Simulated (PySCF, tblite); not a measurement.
# C6H6BFO: geometry, infrared bands and NMR shifts

What infrared bands and NMR shifts should C6H6BFO (`OB1C=CC=CC=C1F`) show?

Programs: tblite 0.8.0 and PySCF 2.14.0, with density-fitted response routines of our own. Each step states its level of theory. These are calculated values for one molecule in the gas phase, unless marked as measured. Atoms count from 0, in the outputs and in this text.

**1. The starting structure**

15 atoms, charge 0, multiplicity 1; geometry from: force field or distance geometry start.

Bonds of the start (Å): O0–B1 1.48, B1–C2 1.55, C2–C3 1.35, C3–C4 1.48, C4–C5 1.32, C5–C6 1.49, C6–C7 1.34, C7–F8 1.35, C7–B1 1.56, O0–H9 1.01, C2–H10 1.08, C3–H11 1.10, C4–H12 1.10, C5–H13 1.08, C6–H14 1.09.

**2. Optimising the geometry with GFN2-xTB**

What the job is given:

```
{"job": {"kind": "relax", "xc": "GFN2-xTB", "basis": "xTB"}, "charge": 0, "multiplicity": 1}
O      2.510800    -1.358700     0.088900
B      1.233800    -0.687100    -0.243300
C     -0.016800    -1.591800    -0.385300
C     -1.289700    -1.191100    -0.188600
C     -1.803400     0.123500     0.241700
C     -1.195900     1.299400     0.288500
C      0.203200     1.670700    -0.045000
C      1.259400     0.870800    -0.265200
F      2.446700     1.453100    -0.557700
H      2.797300    -1.014800     0.995900
H      0.146400    -2.612000    -0.693000
H     -2.050200    -1.966900    -0.335800
H     -2.857900     0.157500     0.556700
H     -1.804200     2.118600     0.632300
H      0.416200     2.736800    -0.112000
```

Run with:

```console
OMP_NUM_THREADS=1 python probes_run.py task.json out
```

This one command runs all jobs of the session in turn.

**Question.** This job is followed by: GFN2-xTB harmonic vibrations, gas phase; GIAO PBE0/pcSseg-1 NMR shielding, non-relativistic, gas phase. What will the session give for the following? strongest single infrared mode (GFN2-xTB); zero-point energy (GFN2-xTB); 13C shifts against TMS (PBE0/pcSseg-1); 1H shifts against TMS (PBE0/pcSseg-1); 17O shifts against H2O (PBE0/pcSseg-1); 11B shifts against BF3·OEt2 (PBE0/pcSseg-1); 19F shifts against CFCl3 (PBE0/pcSseg-1).

The runs gave:

```
                                   quantity                                         value
  strongest single infrared mode (GFN2-xTB)                         1270 cm⁻¹, 188 km/mol
               zero-point energy (GFN2-xTB)                                 67.5 kcal/mol
     13C shifts against TMS (PBE0/pcSseg-1)  190.7, 154.0, 152.6, 138.2, 134.8, 134.4 ppm
      1H shifts against TMS (PBE0/pcSseg-1)        8.13, 7.84, 7.69, 7.24, 7.13, 5.46 ppm
     17O shifts against H2O (PBE0/pcSseg-1)                                     136.0 ppm
11B shifts against BF3·OEt2 (PBE0/pcSseg-1)                                      32.0 ppm
   19F shifts against CFCl3 (PBE0/pcSseg-1)                                    -105.3 ppm
```

Over 76 steps the energy fell by 0.996 eV; of the close pairs, O0–B1 changed most, 1.481 to 1.350 Å. All 39 modes are real, so the xTB geometry is a minimum. The strongest single mode, at 1270 cm⁻¹, is spread over several atoms, B1, H11, H13, H10 among them. GFN2-xTB is a fitted tight-binding method: band positions and strengths are rough. Its intensities can rank the bands wrongly.

Wall-clock with 15 atoms in the input: PBE0/pcSseg-1 NMR shielding in PySCF, 28 s, on one thread of Arm Neoverse V1. The hosts were shared with other jobs.
